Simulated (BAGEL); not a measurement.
**CASPT2(12,10)/6-31G(d) (density fitting with cc-pvqz-jkfit, spherical functions) run of CH2Se (methaneselone)**

Aim: the vertical singlet–triplet gap of CH2Se (methaneselone) at CASPT2(12,10)/6-31G* (density fitting with cc-pvqz-jkfit, spherical functions), from 2 runs. 

Program for the calculation: BAGEL 1.2.2.

4 further runs of the same task are left out: 4 that didn't finish.

## 1. The structure to begin with

CH2Se: 4 atoms, total charge 0, spin state singlet. As SMILES, `C=[Se]`. The shape is that of a PBE0-D4/def2-TZVP optimisation.

Bond lengths: C1–Se2 1.741 Å, C1–H3 1.087 Å, C1–H4 1.087 Å. Angles: Se2–C1–H3 121.8°, Se2–C1–H4 121.8°, H3–C1–H4 116.4°.

## 2. The energy at CASPT2(12,10)/6-31G(d) (density fitting with cc-pvqz-jkfit, spherical functions)

input.json

```json
{ "bagel": [

{
  "title": "molecule",
  "basis": "6-31gs.json",
  "df_basis": "cc-pvqz-jkfit",
  "angstrom": "true",
  "geometry": [
    { "atom": "C", "xyz": [   -0.129440,   -0.027430,   -0.068180 ] },
    { "atom": "Se", "xyz": [    1.384110,    0.293380,    0.729180 ] },
    { "atom": "H", "xyz": [   -0.586530,   -1.013730,   -0.053570 ] },
    { "atom": "H", "xyz": [   -0.668140,    0.747780,   -0.607410 ] }
  ]
},
{
  "title": "hf"
},
{
  "title": "casscf",
  "nstate": 1,
  "nact": 10,
  "nclosed": 15,
  "nspin": 0,
  "maxiter": 200,
  "natocc": "true"
},
{
  "title": "print",
  "file": "orbitals.molden",
  "orbitals": "true"
},
{
  "title": "smith",
  "method": "caspt2",
  "ms": "true",
  "xms": "true",
  "sssr": "true",
  "shift": 0.0,
  "ncore": 10
}

]}
```

The basis set 6-31G* is read from a file made from the Basis Set Exchange's data (not shown).

Run with:

```sh
BAGEL_NUM_THREADS=1 BAGEL input.json > input.out
```

What it wrote:

```text
* using 1 threads per process

  ===============================================================
  ===============================================================

  *** Geometry ***

  { "atom" : "C", "xyz" : [     -0.244606,     -0.051835,     -0.128842 ] },
  { "atom" : "Se", "xyz" : [      2.615589,      0.554408,      1.377950 ] },
  { "atom" : "H", "xyz" : [     -1.108381,     -1.915672,     -0.101233 ] },
  { "atom" : "H", "xyz" : [     -1.262602,      1.413099,     -1.147839 ] },

  Number of auxiliary basis functions:      426

  Since a DF basis is specified, we compute 2- and 3-index integrals:
    o Being stored without compression. Storage requirement is 0.009 GB

  Number of basis functions:       50
  Number of electrons      :       42

    * METHOD: MOLECULE                             0.13

  *** RHF ***

  === Nuclear Repulsion ===
    82.5950507339

      * DIIS with orbital gradients will be used.

  === RHF iteration (6-31gs.json) ===
      0      -2438.49945981          0.00939625           0.02
      1      -2438.52148660          0.00292776           0.02
      2      -2438.52314916          0.00181415           0.02
      3      -2438.52375348          0.00022241           0.02
      4      -2438.52376994          0.00008462           0.02
      5      -2438.52377272          0.00003012           0.02
[... 6 lines of this table left out ...]
     12      -2438.52377361          0.00000001           0.02
     13      -2438.52377361          0.00000000           0.02
    * SCF iteration converged.

    * Permanent dipole moment:
           (    0.733734,     0.155527,     0.386550) a.u.

    * METHOD: HF                                   0.43

  ---------------------------
      CASSCF calculation
  ---------------------------

    * nstate   :      1
    * nclosed  :     15
    * nact     :     10
    * nvirt    :     25
  === CASSCF iteration (6-31gs.json) ===

    * Using the second-order algorithm

      0  0     -2438.57444827     3.99e-03      0.69

      1  0     -2438.62056743     2.04e-03      0.88

      2  0     -2438.63276073     5.20e-04      0.86

[... 21 lines of this table left out ...]

     14  0     -2438.63374056     9.21e-09      0.85

    * Second-order optimization converged. *

     guess   0:   closed 111111....           open ..........

  === FCI iteration ===

      0  0     -2438.52071602     2.06e-03      0.04
      1  0     -2438.61647076     9.08e-04      0.04
      2  0     -2438.63134258     3.53e-04      0.04
      3  0     -2438.63339205     1.30e-04      0.04
      4  0     -2438.63370349     4.45e-05      0.04
      5  0     -2438.63373677     1.42e-05      0.04
[... 9 lines of this table left out ...]
     15  0     -2438.63374056     1.68e-10      0.04
     16  0 *   -2438.63374056     6.34e-11      0.04

     * ci vector, state   0, <S^2> = -0.0000
       222222....     0.9559032086
       22222.2...    -0.1953036428
       2222.2.2..    -0.0676475502
       2222abab..     0.0633068063
       2222baba..     0.0633068063
       222.22..2.    -0.0607742960

    * METHOD: CASSCF                              13.64

    * METHOD: PRINT                                0.01

  === SMITH program ===

    * freezing 10 orbitals

    * Approximate memory requirement for SMITH calulation per MPI process:
      o Storage requirement for T-amplitude, lambda, and residual is 0.00 GB
      o Storage requirement for MO integrals is 0.00 GB
    * Calculating and saving rdm4f

    * Zeroth order energy : state  0       -7.1213548572

    * CASPT2 iteration is performed using redundant basis

      ---- iteration ----

        0    -0.28789883     0.00769453      0.21
        1    -0.28928897     0.00100055      0.21
        2    -0.28932657     0.00013039      0.21
        3    -0.28932701     0.00001748      0.21
        4    -0.28932702     0.00000293      0.23
        5    -0.28932702     0.00000046      0.22

      -------------------

    * CASPT2 energy : state  0    -2438.9230675792
        reference weight              0.9331236585

    * METHOD: SMITH                               11.35

  ===============================================================
```

It took 26 s on 1 thread of Arm Neoverse V2, shared host; peak memory 5.1 GiB.

## 3. The triplet at the same level

input.json

```json
{ "bagel" : [

{
  "title" : "molecule",
  "basis" : "6-31gs.json",
  "df_basis" : "cc-pvqz-jkfit",
  "angstrom" : true,
  "geometry" : [
    { "atom" : "C", "xyz" : [   -0.129440,   -0.027430,   -0.068180 ] },
    { "atom" : "Se", "xyz" : [    1.384110,    0.293380,    0.729180 ] },
    { "atom" : "H", "xyz" : [   -0.586530,   -1.013730,   -0.053570 ] },
    { "atom" : "H", "xyz" : [   -0.668140,    0.747780,   -0.607410 ] }
  ]
},
{ "title" : "hf" },
{ "title" : "casscf", "nstate" : 1, "nact" : 10, "nclosed" : 15, "nspin" : 2, "maxiter" : 200, "natocc" : true },
{ "title" : "print", "file" : "orbitals.molden", "orbitals" : true },
{ "title" : "smith", "method" : "caspt2", "ms" : true, "xms" : true, "sssr" : true, "shift" : 0.0, "ncore" : 10 }

]}
```

The basis set 6-31G* is read from a file made from the Basis Set Exchange's data (not shown).

Run with:

```sh
BAGEL_NUM_THREADS=1 BAGEL input.json > input.out
```

What it wrote:

```text
* using 1 threads per process

  ===============================================================
  ===============================================================

  *** Geometry ***

  { "atom" : "C", "xyz" : [     -0.244606,     -0.051835,     -0.128842 ] },
  { "atom" : "Se", "xyz" : [      2.615589,      0.554408,      1.377950 ] },
  { "atom" : "H", "xyz" : [     -1.108381,     -1.915672,     -0.101233 ] },
  { "atom" : "H", "xyz" : [     -1.262602,      1.413099,     -1.147839 ] },

  Number of auxiliary basis functions:      426

  Since a DF basis is specified, we compute 2- and 3-index integrals:
    o Being stored without compression. Storage requirement is 0.009 GB

  Number of basis functions:       50
  Number of electrons      :       42

    * METHOD: MOLECULE                             0.14

  *** RHF ***

  === Nuclear Repulsion ===
    82.5950507339

      * DIIS with orbital gradients will be used.

  === RHF iteration (6-31gs.json) ===
      0      -2438.49945981          0.00939625           0.03
      1      -2438.52148660          0.00292776           0.03
      2      -2438.52314916          0.00181415           0.03
      3      -2438.52375348          0.00022241           0.03
      4      -2438.52376994          0.00008462           0.03
      5      -2438.52377272          0.00003012           0.03
      6      -2438.52377341          0.00001434           0.03
      7      -2438.52377358          0.00000491           0.03
      8      -2438.52377361          0.00000162           0.03
      9      -2438.52377361          0.00000041           0.03
     10      -2438.52377361          0.00000014           0.03
     11      -2438.52377361          0.00000002           0.03
     12      -2438.52377361          0.00000001           0.03
     13      -2438.52377361          0.00000000           0.03
    * SCF iteration converged.

    * Permanent dipole moment:
           (    0.733734,     0.155527,     0.386550) a.u.

    * METHOD: HF                                   0.49

  ---------------------------
      CASSCF calculation
  ---------------------------

    * nstate   :      1
    * nclosed  :     15
    * nact     :     10
    * nvirt    :     25
  === CASSCF iteration (6-31gs.json) ===

    * Using the second-order algorithm

      0  0     -2438.49800952     1.10e-02      0.51

      1  0     -2438.54293618     2.20e-03      0.46

      2  0     -2438.55755802     5.07e-04      0.47

      3  0     -2438.55847434     1.55e-04      0.47

      4  0     -2438.55853665     5.67e-05      0.47

      5  0     -2438.55854582     2.30e-05      0.46

      6  0     -2438.55854734     9.73e-06      0.46

      7  0     -2438.55854760     4.14e-06      0.47

      8  0     -2438.55854765     1.76e-06      0.47

      9  0     -2438.55854766     7.43e-07      0.48

     10  0     -2438.55854766     3.14e-07      0.49

     11  0     -2438.55854766     1.33e-07      0.47

     12  0     -2438.55854766     5.60e-08      0.46

     13  0     -2438.55854766     2.36e-08      0.46

     14  0     -2438.55854766     9.95e-09      0.46

    * Second-order optimization converged. *

     guess   0:   closed 11111.....           open .....11...

  === FCI iteration ===

      0  0     -2438.48756489     2.04e-03      0.02
      1  0     -2438.55156930     7.02e-04      0.02
      2  0     -2438.55787556     2.28e-04      0.02
      3  0     -2438.55848796     6.59e-05      0.02
      4  0     -2438.55854266     1.82e-05      0.02
      5  0     -2438.55854697     6.55e-06      0.02
      6  0     -2438.55854756     2.26e-06      0.02
      7  0     -2438.55854764     8.91e-07      0.02
      8  0     -2438.55854766     3.12e-07      0.02
      9  0     -2438.55854766     9.49e-08      0.02
     10  0     -2438.55854766     3.27e-08      0.02
     11  0     -2438.55854766     1.04e-08      0.02
     12  0     -2438.55854766     2.62e-09      0.02
     13  0     -2438.55854766     6.24e-10      0.02
     14  0     -2438.55854766     1.77e-10      0.02
     15  0 *   -2438.55854766     5.62e-11      0.02

     * ci vector, state   0, <S^2> = 2.0000
       22222aa...    -0.9773397772
       2222.aa2..     0.0670348071
       222.2aa..2     0.0596047283
       2a22b2aa..    -0.0578901204

    * METHOD: CASSCF                               7.43

    * METHOD: PRINT                                0.00

  === SMITH program ===

    * freezing 10 orbitals

    * Approximate memory requirement for SMITH calulation per MPI process:
      o Storage requirement for T-amplitude, lambda, and residual is 0.00 GB
      o Storage requirement for MO integrals is 0.00 GB
    * Calculating and saving rdm4f

    * Zeroth order energy : state  0       -6.7262002502

    * CASPT2 iteration is performed using redundant basis

      ---- iteration ----

        0    -0.30133466     0.00672332      0.23
        1    -0.30256467     0.00088505      0.24
        2    -0.30260081     0.00010203      0.23
        3    -0.30260115     0.00001296      0.23
        4    -0.30260116     0.00000204      0.23
        5    -0.30260116     0.00000028      0.23

      -------------------

    * CASPT2 energy : state  0    -2438.8611488198
        reference weight              0.9257633151

    * METHOD: SMITH                               10.86

  ===============================================================
```

Wall time 19 s (1 thread of Arm Neoverse V2, shared host); peak memory 3.5 GiB.

## 4. Summary of results

At CASPT2(12,10)/6-31G* (density fitting with cc-pvqz-jkfit, spherical functions), 10 core orbitals frozen:

| quantity | value |
| --- | --- |
| singlet: total energy | -2438.92307 Eh |
| triplet: total energy | -2438.86115 Eh |
| vertical energy of the triplet above the singlet | 1.685 eV |

At this shape the triplet lies 1.68 eV (39 kcal/mol) above the singlet.
